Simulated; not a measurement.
# Ti2WC3: a trial structure relaxed, part 3 of 3

The task: take a trial cell of Ti2WC3 to zero force and stress.

DFT PBE, scalar-relativistic, plane waves, PAW. Earlier steps stand in the parts before.

**7. Outcome**

This closing draws on all 3 parts. Changes of volume or cell count from the first structure of part 1.

| quantity | value |
| --- | --- |
| symmetry at the end (tolerance 0.05 Å) | space group P-6m2 (No. 187) |
| conventional cell | a = 2.986 Å, b = 2.986 Å, c = 8.303 Å, α = 90.00°, β = 90.00°, γ = 120.00° |
| volume | 10.69 Å³/atom |
| energy over the elements | -0.14 eV/atom |
| gap on the mesh | none (metal) |

The space group P-6m2 (No. 187) is kept, and the volume per atom shrinks by 24.0 % from the first guess. It lies below the elements, which doesn't yet make it stable: competing phases were not computed in this session. No finished test with a distortion of lower symmetry is shown, so the end may be a saddle point. The runs treat W without spin-orbit coupling. Other magnetic orders were not searched.

Timing: 5 of the runs behind this (inputs of 6 atoms) took 3.6 s to 1.8 min of wall time each (median 31 s), on one thread of Intel Xeon Platinum 8259CL (Skylake/Cascade Lake). The hosts were shared, so the times are rough. The program was a development build.
